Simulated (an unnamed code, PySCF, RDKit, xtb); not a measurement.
# C2H3ClF2Zn: from the formula to a structure, part 2 of 2

Given the formula C2H3ClF2Zn and nothing else, which arrangement of the atoms is the most stable in the gas at 298.15 K, and what are its properties?

xtb, the unnamed code and PySCF; isolated molecules. Earlier steps stand in the parts before.

### 11 c820a at MP2/def2-TZVPP

input.yaml

```yaml
crystal:
  periodic: [false, false, false]
  atoms:
    - {symbol: C, position_ang: [-1.781631, -0.005704, 0.104735]}
    - {symbol: C, position_ang: [-0.641582, -0.688696, 0.808664]}
    - {symbol: Cl, position_ang: [-2.066412, -2.369578, 4.228101]}
    - {symbol: F, position_ang: [-2.773881, -0.919509, -0.174340]}
    - {symbol: F, position_ang: [-2.332782, 0.952090, 0.927036]}
    - {symbol: Zn, position_ang: [-1.355409, -1.482464, 2.439989]}
    - {symbol: H, position_ang: [-1.514699, 0.496176, -0.855085]}
    - {symbol: H, position_ang: [0.154520, 0.046001, 1.045664]}
    - {symbol: H, position_ang: [-0.201597, -1.467802, 0.153572]}
basis:
  gaussian:
    orbitals: def2-TZVPP
correlation:
  method: mp2
  frozen_orbitals: {C: 1, Cl: 5, F: 1, H: 0, Zn: 5}
```

On the command line:

```
$ dft run input.yaml --threads 2 --pin off --max-ram 4350MiB --events-out events.jsonl --progress --plain --runs-dir runs
```

Output, cut to the lines that bear on the results:

```text
Warning: RAYON_NUM_THREADS=2 ignored (pool sized by the plan → 2); use --threads N
Functional definition: HF
  name "HF"
[...]
1734 factors; integrals over basis functions are off by at most 9.7e-4 eV
[...]
mean field -68405.51716988 eV, -2513.8563890683 hartree, gradient 2.5e-6 eV, S^2 0.000000; 0 other end points of the search recorded, 0 dependent functions left out
14 core orbitals not correlated: weight in the atoms' cores, before any rotation towards them, 1.000 or more for the frozen orbitals, at most 0.000 for the correlated occupied ones
reference -68405.51716988 eV, -2513.8563890683 hartree; 26, 26 occupied and 232, 232 virtual orbitals, 1734 factors
second order -50.46247994 eV of doubles, -0.00000000 eV of singles
Total energy: -68455.97964982 eV, -2515.7108510014 hartree
```

It took 16 s on 2 threads of AMD EPYC 7R43 (Zen 3), shared host; peak memory 0.79 GiB.

### 12 c909b at CCSD(T)/def2-SVP

input.yaml

```yaml
crystal:
  periodic: [false, false, false]
  atoms:
    - {symbol: C, position_ang: [-2.179077, -0.501773, -0.414612]}
    - {symbol: C, position_ang: [-1.565574, 0.032322, 0.853236]}
    - {symbol: Cl, position_ang: [-4.932549, -3.373322, 0.399243]}
    - {symbol: F, position_ang: [-0.401274, 0.710567, 0.598933]}
    - {symbol: F, position_ang: [-1.243994, -1.014659, 1.699137]}
    - {symbol: Zn, position_ang: [-3.497663, -1.869387, -0.004505]}
    - {symbol: H, position_ang: [-2.615167, 0.323380, -1.012784]}
    - {symbol: H, position_ang: [-1.372260, -0.967575, -1.020198]}
    - {symbol: H, position_ang: [-2.236918, 0.720722, 1.418560]}
basis:
  gaussian:
    orbitals: def2-SVP
correlation:
  method: ccsd_t
  frozen_orbitals: {C: 1, Cl: 5, F: 1, H: 0, Zn: 5}
```

On the command line:

```
$ dft run input.yaml --threads 2 --pin off --max-ram 4350MiB --events-out events.jsonl --progress --plain --runs-dir runs
```

Output, cut to the lines that bear on the results:

```text
Warning: RAYON_NUM_THREADS=2 ignored (pool sized by the plan → 2); use --threads N
Functional definition: HF
  name "HF"
[...]
1165 factors; integrals over basis functions are off by at most 1.1e-3 eV
[...]
mean field -68385.29082719 eV, -2513.1130846842 hartree, gradient 2.5e-6 eV, S^2 0.000000; 0 other end points of the search recorded, 0 dependent functions left out
14 core orbitals not correlated: weight in the atoms' cores, before any rotation towards them, 1.000 or more for the frozen orbitals, at most 0.000 for the correlated occupied ones
reference -68385.29082719 eV, -2513.1130846842 hartree; 26, 26 occupied and 80, 80 virtual orbitals, 1165 factors
second order -31.08299578 eV of doubles, -0.00000000 eV of singles
cycle   1  -30.41474827 eV  change    6.7e-1 eV  update   1.3e-1
[...]
cycle   9  -31.33799590 eV  change   -3.0e-5 eV  update   2.7e-5
perturbative correction -0.77619123 eV, -0.0285245017 hartree
Total energy: -68417.40501433 eV, -2514.2932592937 hartree
```

It took 46 s on 2 threads of AMD EPYC 7R43 (Zen 3), shared host; peak memory 0.78 GiB.

### 13 Free energies and the winner

Energies in kcal/mol from c820a; G adds the thermal terms to the CCSD(T)/def2-SVP + MP2/def2-TZVPP - MP2/def2-SVP energy. The columns left of the relaxed level are at the tight-binding geometries.

```csv
label,SMILES,spin,GFN2-xTB,HF/STO-3G,r2SCAN-D4/def2-SVP,PBE-D3(BJ)/def2-SVP,HF/def2-SVP,MP2/def2-SVP,CCSD(T)/def2-SVP + MP2/def2-TZVPP - MP2/def2-SVP,G,share at equilibrium,T1
c820a,FC(F)[CH2][Zn][Cl],singlet,0.0,0.0,0.0,0.0,0.0,0.0,0.0,0.0,86.4 %,0.012
c909b,FC(F)[CH2][Zn][Cl],singlet,2.3,-2.0,-0.8,1.4,1.9,1.8,1.5,1.1,13.6 %,0.012
c108c,C[C](F)(F)[Zn][Cl],singlet,6.0,-9.3,14.3,7.6,12.1,11.5,10.4,10.1,< 0.1 %,0.013
```

Lowest found: c820a, `FC(F)[CH2][Zn][Cl]`, a singlet of point group Cs. Bond lengths: C1–C2 1.504 Å, C1–F4 1.377 Å, C1–F5 1.377 Å, C2–Zn6 1.950 Å, Cl3–Zn6 2.119 Å, C1–H7 1.116 Å, C2–H8 1.109 Å, C2–H9 1.109 Å. Some angles: C1–C2–Zn6 107.4°, C2–C1–F4 109.9°, C2–C1–F5 109.9°, F4–C1–F5 107.1°, C2–Zn6–Cl3 178.1°, C1–C2–H8 110.1°, C1–C2–H9 110.1°, Zn6–C2–H8 110.7°, Zn6–C2–H9 110.7°, C2–C1–H7 115.2°.

```xyz
9

C    -1.7816   -0.0057    0.1047
C    -0.6416   -0.6887    0.8087
Cl   -2.0664   -2.3696    4.2281
F    -2.7739   -0.9195   -0.1743
F    -2.3328    0.9521    0.9270
Zn   -1.3554   -1.4825    2.4400
H    -1.5147    0.4962   -0.8551
H     0.1545    0.0460    1.0457
H    -0.2016   -1.4678    0.1536
```

### 14 Density, orbitals and dipole (PBE0/def2-SVPD)

input.yaml

```yaml
crystal:
  periodic: [false, false, false]
  atoms:
    - {symbol: C, position_ang: [-1.781631, -0.005704, 0.104735]}
    - {symbol: C, position_ang: [-0.641582, -0.688696, 0.808664]}
    - {symbol: Cl, position_ang: [-2.066412, -2.369578, 4.228101]}
    - {symbol: F, position_ang: [-2.773881, -0.919509, -0.174340]}
    - {symbol: F, position_ang: [-2.332782, 0.952090, 0.927036]}
    - {symbol: Zn, position_ang: [-1.355409, -1.482464, 2.439989]}
    - {symbol: H, position_ang: [-1.514699, 0.496176, -0.855085]}
    - {symbol: H, position_ang: [0.154520, 0.046001, 1.045664]}
    - {symbol: H, position_ang: [-0.201597, -1.467802, 0.153572]}
basis:
  gaussian: {orbitals: def2-SVPD}
hamiltonian: {xc: pbe0}
output: {forces: true, orbitals: {seedname: orbitals}}
```

On the command line:

```
$ dft run input.yaml --threads 2 --pin off --max-ram 4350MiB --events-out events.jsonl --progress --plain --runs-dir runs
```

Output, cut to the lines that bear on the results:

```text
Warning: RAYON_NUM_THREADS=2 ignored (pool sized by the plan → 2); use --threads N
Functional definition: PBE0
  name "PBE0"
[...]
1643 factors; integrals over basis functions are off by at most 1.1e-3 eV
[...]
mean field -68466.83723197 eV, -2516.1098597859 hartree, gradient 7.2e-5 eV, S^2 0.000000; 0 other end points of the search recorded, 0 dependent functions left out
[...]
Atom 4 at    -2.332782     0.952090     0.927036 Å, force     0.097060    -0.355879    -0.310931 eV/Å
Atom 5 at    -1.355409    -1.482464     2.439989 Å, force     0.090000     0.076168    -0.164967 eV/Å
Atom 6 at    -1.514699     0.496176    -0.855085 Å, force    -0.214346    -0.181461     0.394351 eV/Å
Atom 7 at     0.154520     0.046001     1.045664 Å, force    -0.257509    -0.160641    -0.101308 eV/Å
Atom 8 at    -0.201597    -1.467802     0.153572 Å, force    -0.163256     0.239910     0.134695 eV/Å
Dipole moment:     0.603074     0.157745    -0.508606 e Å
```

Run time: 12 s. Hardware: 2 threads of AMD EPYC 7R43 (Zen 3), shared host; peak memory 0.56 GiB.

### 15 Frequencies after a tight-binding relaxation (GFN2-xTB)

start.xyz

```xyz
9
c820a
C     -1.781631    -0.005704     0.104735
C     -0.641582    -0.688696     0.808664
Cl    -2.066412    -2.369578     4.228101
F     -2.773881    -0.919509    -0.174340
F     -2.332782     0.952090     0.927036
Zn    -1.355409    -1.482464     2.439989
H     -1.514699     0.496176    -0.855085
H      0.154520     0.046001     1.045664
H     -0.201597    -1.467802     0.153572
```

On the command line:

```
$ xtb start.xyz --gfn 2 --ohess tight
```

Output, cut to the lines that bear on the results:

```text
[...]
         ::                     SUMMARY                     ::
         :::::::::::::::::::::::::::::::::::::::::::::::::::::
         :: total energy             -20.402025702728 Eh    ::
         :: gradient norm              0.000078599782 Eh/a0 ::
         :: HOMO-LUMO gap              4.210805622945 eV    ::
         ::.................................................::
         :: SCC energy               -20.490994213493 Eh    ::
         :: -> isotropic ES            0.076581147572 Eh    ::
         :: -> anisotropic ES          0.000850992748 Eh    ::
         :: -> anisotropic XC         -0.006288822958 Eh    ::
         :: -> dispersion             -0.005314456137 Eh    ::
         :: repulsion energy           0.088968510764 Eh    ::
         :: add. restraining           0.000000000000 Eh    ::
         :: total charge               0.000000000000 e     ::
         :::::::::::::::::::::::::::::::::::::::::::::::::::::
[...]
          | TOTAL ENERGY              -20.402025702738 Eh   |
          | TOTAL ENTHALPY            -20.345101966515 Eh   |
          | TOTAL FREE ENERGY         -20.388007852519 Eh   |
          | GRADIENT NORM               0.000078245312 Eh/α |
[...]
```

### 16 Electronic excitations (TD-CAM-B3LYP/def2-SVPD)

An in-house driver calls PySCF's response routines at TD-CAM-B3LYP/def2-SVPD; it has no typed input.

Output:

```text
coarse grid: 42136 points
cycle   1  E = -2516.6781075759  dE =  2.237e-01  |g| = 8.990e-01  |ddm| = 3.741e+00
cycle   2  E = -2516.6209754075  dE =  5.713e-02  |g| = 1.161e+00  |ddm| = 2.352e+00
cycle   3  E = -2516.8249387931  dE = -2.040e-01  |g| = 6.010e-02  |ddm| = 1.213e+00
cycle   4  E = -2516.8256429887  dE = -7.042e-04  |g| = 2.646e-02  |ddm| = 1.184e-01
cycle   5  E = -2516.8258096540  dE = -1.667e-04  |g| = 6.021e-03  |ddm| = 4.211e-02
cycle   6  E = -2516.8258167944  dE = -7.140e-06  |g| = 3.197e-03  |ddm| = 1.179e-02
cycle   7  E = -2516.8258184533  dE = -1.659e-06  |g| = 6.350e-04  |ddm| = 4.747e-03
final grid: 86528 points
cycle   8  E = -2516.8257778872  dE = -8.230e-08  |g| = 7.251e-04  |ddm| = 3.368e-03
cycle   9  E = -2516.8257778437  dE =  4.348e-08  |g| = 9.666e-04  |ddm| = 1.751e-03
cycle  10  E = -2516.8257779633  dE = -1.196e-07  |g| = 5.513e-05  |ddm| = 9.760e-04
cycle  11  E = -2516.8257779640  dE = -6.553e-10  |g| = 1.779e-05  |ddm| = 8.945e-05
converged SCF energy = -2516.8257779640

Static polarisability (au): isotropic 63.329, principal 52.809 54.976 82.201

Singlet excitations
state   eV       nm        f      main configurations
  1   6.8440    181.2   0.03370   H-1->L 0.92
  2   6.8454    181.1   0.03123   H->L 0.76, H-2->L 0.15
  3   7.3264    169.2   0.22829   H-2->L 0.65, H-2->L+1 0.19
  4   7.3864    167.9   0.00000   H-1->L+1 0.66, H->L+2 0.26
  5   7.4377    166.7   0.00163   H->L+1 0.47, H-1->L+2 0.42
  6   7.4423    166.6   0.00139   H->L+2 0.63, H-1->L+1 0.26
  7   7.5233    164.8   0.07821   H-2->L+1 0.47, H->L+1 0.29, H-1->L+2 0.11
  8   7.5342    164.6   0.03129   H-2->L+2 0.88

Triplet excitations (Tamm-Dancoff, eV): 6.2569 6.4988 6.4997
```

The roots found:

```csv
excited state,energy (eV),strength
1,6.844,0.0337
2,6.845,0.0312
3,7.326,0.2283
4,7.386,0.0000
5,7.438,0.0016
6,7.442,0.0014
7,7.523,0.0782
8,7.534,0.0313
```

### 17 NMR shieldings (GIAO PBE0/pcSseg-1)

An in-house driver calls PySCF's response routines at GIAO PBE0/pcSseg-1; it has no typed input.

Output:

```text
coarse grid: 42136 points
cycle   1  E = -2516.2725852817  dE =  1.678e-01  |g| = 1.226e+00  |ddm| = 2.752e+00
cycle   2  E = -2516.0274735782  dE =  2.451e-01  |g| = 2.115e+00  |ddm| = 1.609e+00
cycle   3  E = -2516.4424186455  dE = -4.149e-01  |g| = 1.319e-01  |ddm| = 9.177e-01
cycle   4  E = -2516.4444426309  dE = -2.024e-03  |g| = 6.892e-02  |ddm| = 1.111e-01
cycle   5  E = -2516.4450683508  dE = -6.257e-04  |g| = 1.313e-02  |ddm| = 3.303e-02
cycle   6  E = -2516.4450912838  dE = -2.293e-05  |g| = 3.789e-03  |ddm| = 1.082e-02
cycle   7  E = -2516.4450938938  dE = -2.610e-06  |g| = 8.841e-04  |ddm| = 3.038e-03
final grid: 86528 points
cycle   8  E = -2516.4451039998  dE =  7.249e-08  |g| = 1.160e-03  |ddm| = 1.881e-03
cycle   9  E = -2516.4451037224  dE =  2.774e-07  |g| = 1.585e-03  |ddm| = 2.232e-03
cycle  10  E = -2516.4451043237  dE = -6.013e-07  |g| = 1.061e-04  |ddm| = 1.269e-03
cycle  11  E = -2516.4451043255  dE = -1.811e-09  |g| = 1.623e-05  |ddm| = 6.606e-05
cycle  12  E = -2516.4451043256  dE = -3.183e-11  |g| = 7.484e-06  |ddm| = 9.912e-06
converged SCF energy = -2516.4451043256

GIAO shielding tensors (ppm)
atom      isotropic    diamagn.    paramagn.     s11        s22        s33       span
  0 C       60.616     243.277    -182.661     39.334     66.390     76.125     36.792
  1 C      163.552     248.089     -84.537    143.598    152.436    194.621     51.023
  2 Cl    1005.755    1147.345    -141.590    927.808    936.271   1153.188    225.380
  3 F      270.818     470.066    -199.247    176.587    303.273    332.595    156.008
  4 F      270.891     471.194    -200.303    176.563    303.563    332.547    155.983
  5 Zn    1668.333    2520.894    -852.562   1229.744   1265.910   2509.344   1279.600
  6 H       24.721      28.111      -3.390     22.274     22.319     29.570      7.296
  7 H       29.730      29.857      -0.127     25.097     27.260     36.831     11.734
  8 H       29.729      29.269       0.460     25.097     27.262     36.830     11.733
```

Isotropic shieldings, averaged over atoms that the bond graph makes equivalent (absolute, not shifts):

```csv
atoms,shielding (ppm)
C1,60.6
C2,163.6
Cl3,1005.8
"F4, F5",270.9
Zn6,1668.3
H7,24.72
"H8, H9",29.73
```

### 18 The cation at the same geometry (PBE0/def2-SVPD)

input.yaml, as its differences from that of step 14:

```diff
@@ -13,4 +13,9 @@
 basis:
-  gaussian: {orbitals: def2-SVPD}
-hamiltonian: {xc: pbe0}
-output: {forces: true, orbitals: {seedname: orbitals}}
+  gaussian:
+    orbitals: def2-SVPD
+hamiltonian:
+  xc: {name: PBE0}
+magnetization:
+  spin_polarized: true
+  initial_magnetization: 1
+total_charge: 1
```

On the command line:

```
$ dft run input.yaml --threads 2 --pin off --max-ram 4350MiB --events-out events.jsonl --progress --plain --runs-dir runs
```

Output, cut to the lines that bear on the results:

```text
Warning: RAYON_NUM_THREADS=2 ignored (pool sized by the plan → 2); use --threads N
Functional definition: PBE0
  name "PBE0"
[...]
1617 factors; their error is unknown
[...]
mean field -68455.93838310 eV, -2515.7093344774 hartree, gradient 9.3e-6 eV, S^2 0.760982; 5 other end points of the search recorded, 0 dependent functions left out
reference -68455.93843167 eV, -2515.7093362624 hartree; 40, 39 occupied and 131, 132 virtual orbitals, 1617 factors
Total energy: -68455.93843167 eV, -2515.7093362624 hartree
```

Run time: 1.8 min. Hardware: 2 threads of AMD EPYC 7R43 (Zen 3), shared host; peak memory 1.1 GiB.

Difference from the parent: 10.90 eV.

### 19 The anion at the same geometry (PBE0/def2-SVPD)

input.yaml, as its differences from that of step 18:

```diff
@@ -15,4 +15,2 @@
     orbitals: def2-SVPD
-hamiltonian:
-  xc: {name: PBE0}
 magnetization:
@@ -20,2 +18,6 @@
   initial_magnetization: 1
-total_charge: 1
+scf:
+  lower_state_search: "off"
+hamiltonian:
+  xc: pbe0
+total_charge: -1
```

On the command line:

```
$ dft run input.yaml --threads 2 --pin off --max-ram 4350MiB --events-out events.jsonl --progress --plain --runs-dir runs
```

Output, cut to the lines that bear on the results:

```text
Warning: RAYON_NUM_THREADS=2 ignored (pool sized by the plan → 2); use --threads N
Functional definition: PBE0
  name "PBE0"
[...]
1643 factors; integrals over basis functions are off by at most 1.1e-3 eV
[...]
mean field -68466.23662984 eV, -2516.0877880648 hartree, gradient 5.4e-6 eV, S^2 0.751346; 0 other end points of the search recorded, 0 dependent functions left out
reference -68466.23666688 eV, -2516.0877894258 hartree; 41, 40 occupied and 130, 131 virtual orbitals, 1643 factors
Total energy: -68466.23666688 eV, -2516.0877894258 hartree
Checks for a lower state left out: stability, starts, cluster_reference, orbital_swaps, neighbouring_geometries, increment
```

Run time: 14 s. Hardware: 2 threads of AMD EPYC 7R43 (Zen 3), shared host; peak memory 0.63 GiB.

Parent less the species with the added electron: -0.60 eV. The extra electron isn't bound at this geometry, so the number measures the basis, not the molecule.

### 20 The triplet at the same geometry (PBE0/def2-SVPD)

input.yaml

```yaml
crystal:
  periodic: [false, false, false]
  atoms:
    - symbol: C
      position_ang: [-1.781631, -0.005704, 0.104735]
    - symbol: C
      position_ang: [-0.641582, -0.688696, 0.808664]
    - symbol: Cl
      position_ang: [-2.066412, -2.369578, 4.228101]
    - symbol: F
      position_ang: [-2.773881, -0.919509, -0.174340]
    - symbol: F
      position_ang: [-2.332782, 0.952090, 0.927036]
    - symbol: Zn
      position_ang: [-1.355409, -1.482464, 2.439989]
    - symbol: H
      position_ang: [-1.514699, 0.496176, -0.855085]
    - symbol: H
      position_ang: [0.154520, 0.046001, 1.045664]
    - symbol: H
      position_ang: [-0.201597, -1.467802, 0.153572]
basis:
  gaussian: {orbitals: def2-SVPD}
magnetization: {spin_polarized: true, initial_magnetization: 2}
hamiltonian: {xc: {name: PBE0}}
```

On the command line:

```
$ dft run input.yaml --threads 2 --pin off --max-ram 4350MiB --events-out events.jsonl --progress --plain --runs-dir runs
```

Output, cut to the lines that bear on the results:

```text
Warning: RAYON_NUM_THREADS=2 ignored (pool sized by the plan → 2); use --threads N
Functional definition: PBE0
  name "PBE0"
[...]
1643 factors; integrals over basis functions are off by at most 1.1e-3 eV
[...]
mean field -68460.63190713 eV, -2515.8818183040 hartree, gradient 7.9e-6 eV, S^2 2.004887; 8 other end points of the search recorded, 0 dependent functions left out
reference -68460.63194804 eV, -2515.8818198076 hartree; 41, 39 occupied and 130, 132 virtual orbitals, 1643 factors
Total energy: -68460.63194804 eV, -2515.8818198076 hartree
```

Wall time 1.9 min (2 threads of AMD EPYC 7R43 (Zen 3), shared host); peak memory 0.89 GiB.

It lies 6.21 eV above the singlet.

### 21 Summary of results

What follows sums up all 2 parts.

| quantity | value |
| --- | --- |
| lowest structure found | FC(F)[CH2][Zn][Cl], singlet, Cs |
| next finalist | FC(F)[CH2][Zn][Cl], singlet, 1.1 kcal/mol higher in G |
| share at equilibrium, among the finalists | 86.4 % |
| funnel | 84 starts, 53 minima at GFN2-xTB, 19 screening runs, 2 rescued, 3 relaxed, 3 ranked |
| harmonic wavenumbers, lowest and highest (PBE-D3(BJ)/def2-SVP) | 41 and 3078 cm⁻¹ |
| rotational constants, same geometry | 0.1557, 0.03113, 0.03047 cm⁻¹ |
| dipole moment (PBE0/def2-SVPD) | 3.86 D |
| HOMO energy (PBE0/def2-SVPD) | -8.87 eV |
| LUMO energy (PBE0/def2-SVPD) | -0.77 eV |
| HOMO–LUMO gap (PBE0/def2-SVPD) | 8.09 eV |
| lowest excitation (TD-CAM-B3LYP/def2-SVPD) | 6.84 eV (f = 0.034) |
| lowest triplet excitation, same level, Tamm-Dancoff | 6.26 eV |
| vertical ionisation energy | 10.90 eV |
| vertical electron affinity | -0.60 eV (unbound: the value depends on the basis) |
| vertical triplet less singlet | +6.21 eV |

What this shows: The lowest structure found is `FC(F)[CH2][Zn][Cl]`. The next finalist is drawn with the same bonds. At 1.1 kcal/mol the two aren't resolved. GFN2-xTB, r2SCAN-D4/def2-SVP, PBE-D3(BJ)/def2-SVP, HF/def2-SVP and MP2/def2-SVP already put its bonding pattern lowest among the structures in one piece; HF/STO-3G favours the singlet C[C](F)(F)[Zn][Cl]. 23 minima inside the window were never screened. Lowest found is not proven lowest: the search is finite, and each finalist counts with one conformer. Patterns outside the rules of the enumeration were met only by chance.
